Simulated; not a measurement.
# Bi (bcc type): how the settings move a single-point run

How sensitive is a single-point run of Bi (bcc type) to its settings? A reference run comes first, then one run with altered input.

Computed with an electronic-structure code (reference: DFT, PBEsol, all-electron PAW with datasets made for the crystal, scalar-relativistic, unless a step's input says otherwise).

## 1. The structure to begin with

Symmetry: Im-3m, No. 229, cubic system. Conventional cell: a = 3.476 Å, b = 3.476 Å, c = 3.476 Å, α = 90.00°, β = 90.00°, γ = 90.00°. Bi (site symmetry m-3m) has 8 Bi at 3.01 Å in its first shell of neighbours.

Structure file:

```
Bi
1.0
    -1.73785    1.73785    1.73785
     1.73785   -1.73785    1.73785
     1.73785    1.73785   -1.73785
Bi
1
Cartesian
  0.0000 0.0000 0.0000
```

## 2. Baseline

File input.yaml:

```yaml
crystal:
  lattice:
    - [-1.7378519044, 1.7378519044, 1.7378519044]
    - [1.7378519044, -1.7378519044, 1.7378519044]
    - [1.7378519044, 1.7378519044, -1.7378519044]
  atoms:
    - { symbol: Bi, position: [0.0, 0.0, 0.0] }
kpoints:
  mp_grid: { grid: [15, 15, 15] }
scf:
  occupations: { method: fermi_dirac, width: 0.08 }
hamiltonian:
  xc: pbesol
  pseudopotentials: { kind: all_electron, datasets: crystal }
output:
  forces: true
  stress: true
  eigenvalues: true
```

On the command line:

```bash
$ dft run input.yaml --threads 1 --pin off --max-ram 2048MiB --backend cpu --events-out ev --progress --plain --runs-dir out
```

The main lines of its log:

```text
[...]
Basis set: ecut = 280 eV, 225 PW (Γ), exchange–correlation on 36×36×36 points (8 copies of the dense FFT grid, shifted against one another)
[...]
k-points: 120 of 3375
[...]
SCF iter   1: F=—  HF=-585550.426522 eV  |F-HF|=—  |Δ(HF+E_count)|=         —  Δρ=1.22e-2  dr2=2.87e-2  ethr=1.67e-4  ⟨swp⟩=4.5  Hψ=9256  notcnv=0
preconditioner: auto → Kerker (q_TF=auto, 2.580 Å⁻¹)  [metal: Δε(μ)=0.110 eV  Ē_g=25.970 eV  σ=0.080 eV  W_gap=0.31  n_scr=12 (ndim 8)  ℏωp=31.4 eV  f_vac=0.000  D(μ)=0.49/eV (n_scr^D=0)]
SCF iter   2: F=—  HF=-585550.409088 eV  |F-HF|=—  |Δ(HF+E_count)|=   1.74e-2  Δρ=8.87e-3  dr2=1.59e-2  ethr=1.67e-4  ⟨swp⟩=2.5  Hψ=2600  notcnv=0  defer=6
[...]
SCF iter   6: F=—  HF=-585550.393028 eV  |F-HF|=—  |Δ(HF+E_count)|=   2.21e-6  Δρ=3.28e-5  dr2=1.62e-7  ethr=2.36e-8  ⟨swp⟩=3.0  Hψ=2656  notcnv=0
SCF iter   7: F=-585550.393028 eV  HF=-585550.393028 eV  |F-HF|=9.43e-9  |Δ(HF+E_count)|=   4.21e-7  Δρ=7.33e-6  dr2=1.32e-8  ethr=1.08e-9  ⟨swp⟩=3.0  Hψ=2664  notcnv=0
[...]
SCF converged after 7 iterations
Free energy (F): -585550.393029 eV
[...]
E sigma→0 (E₀):  -585550.388005 eV
[...]
Fermi energy:    25.502168 eV
[...]
  P = ⅓ Tr σ = 49.3293 GPa (493.293 kbar)
[...]
```

Run time: 5.5 s. Hardware: 1 thread of Arm Neoverse V2, shared host; peak memory 0.34 GiB.

## 3. Variant: symmetry.detect false, xc rpbe

Edit input.yaml of step 2 so:

```diff
@@ -7,2 +7,3 @@
     - { symbol: Bi, position: [0.0, 0.0, 0.0] }
+  symmetry: { detect: false }
 kpoints:
@@ -12,3 +13,3 @@
 hamiltonian:
-  xc: pbesol
+  xc: rpbe
   pseudopotentials: { kind: all_electron, datasets: crystal }
```

On the command line:

```bash
$ dft run input.yaml --threads 1 --pin off --max-ram 2048MiB --backend cpu --events-out ev --progress --plain --runs-dir out
```

The program printed, cut to the lines that bear on the results:

```text
[...]
Pseudopotentials: kind: all_electron
Pseudopotential: Bi, paw, valence charge 15, recommended cutoff 280 eV (normal), Koelling and Harmon's equation, gaussian nucleus
Functional definition: RPBE
[...]
Crystal: 1 atoms, lattice volume = 20.994 Å³
Basis set: ecut = 280 eV, 225 PW (Γ), exchange–correlation on 36×36×36 points (8 copies of the dense FFT grid, shifted against one another)
Bands: 12, of which v1, the nominal top of the filled ones, is band 8 counted from 1 (7 counted from 0)
Symmetry: 1 space group operations
k-points: 1688 of 3375 (time reversal used)
[...]
SCF iter   1: F=—  HF=-585720.053752 eV  |F-HF|=—  |Δ(HF+E_count)|=         —  Δρ=1.05e-2  dr2=2.05e-2  ethr=1.12e-4  ⟨swp⟩=4.5  Hψ=132491  notcnv=0
[...]
SCF iter   7: F=-585720.035120 eV  HF=-585720.035120 eV  |F-HF|=1.39e-8  |Δ(HF+E_count)|=   5.33e-7  Δρ=1.13e-5  dr2=2.65e-8  ethr=9.36e-10  ⟨swp⟩=3.0  Hψ=37492  notcnv=0
[...]
SCF converged after 7 iterations
Free energy (F): -585720.035122 eV
[...]
E sigma→0 (E₀):  -585720.030126 eV
Entropy (-TS):   -0.009992 eV (-9.992 meV/atom)
Past the cutoff: the bands carry plane waves up to 1.75 times it, of which those up to 1.5 times it add -0.000251 eV an atom, each by itself; the spheres take 0.000334 eV an atom off the energy for waves past 1.75 times it
By the cutoff:   a pressure is off by up to 0.007 GPa (1.2 times the spheres' own share and the shells' term, over an atom's volume, and 0.004 GPa: a bound that held against runs at twice the plane waves)
Past the cutoffs: a stress includes 0.0007 GPa for waves and charges beyond them, in addition to the slope of what the spheres take
In the spheres:  the bands' charges fall short by 1.7e-6 e at most (sound up to 1e-3)
Fermi energy:    25.794900 eV
[...]
  The terms above E_closure are by the made datasets' own strengths, without shells solved beside the bands.
--- Forces (eV/Å), atoms counted from 1 ---
  atom   1  Bi    -0.00000000     0.00000000    -0.00000000
[...]
--- Stress (GPa, compression-positive) ---
       57.669493      -0.000000       0.000000
       -0.000000      57.669491       0.000000
        0.000000       0.000000      57.669505
  P = ⅓ Tr σ = 57.6695 GPa (576.695 kbar)
--- Band table (eV; the first three rows and the last of 1688) ---
  k-point 0: bands = ["1.9494", "1.9494", "1.9494", "2.3793", "2.3793", "8.6538", "34.4303", "34.4303", "34.4303", "35.8712"]
[...]
```

It took 1.8 min on 1 thread of Arm Neoverse V2, shared host; peak memory 1.6 GiB.

A change of functional puts the total energy on another scale; the pressure goes from 49.3 to 57.7 GPa. At this fixed cell a higher pressure means that this functional prefers a larger volume than the reference. Cost: 1.8 min against 5.5 s.

## 4. Side by side

```tsv
run	ending	energy change	pressure (GPa)	gap (eV)	force (eV/Å)	cycles	time
reference	converged	-	49.3	0.00	0.00	7	5.5 s
1: symmetry.detect false, xc rpbe	converged	not comparable	57.7	0.00	0.00	7	1.8 min
```

Residual by cycle in the longest SCF loop of each run; runs are numbered as in the table. The quantity is the density residual dr2, in eV.

```tsv
cycle	reference	run 1
1	0.0287	0.0205
2	0.0159	0.0127
3	0.00103	0.00116
4	2.8e-4	3.3e-4
5	3.5e-6	5.1e-6
6	1.6e-7	1.4e-7
7	1.3e-8	2.6e-8
```

What this shows: Total energies don't compare across a change of functional; the pressure goes from 49.3 to 57.7 GPa. At this fixed cell a higher pressure means that this functional prefers a larger volume than the reference. Cost: 1.8 min against 5.5 s. The structure is not at rest: the sound run finds 49 GPa, so these are no properties of the relaxed crystal. 
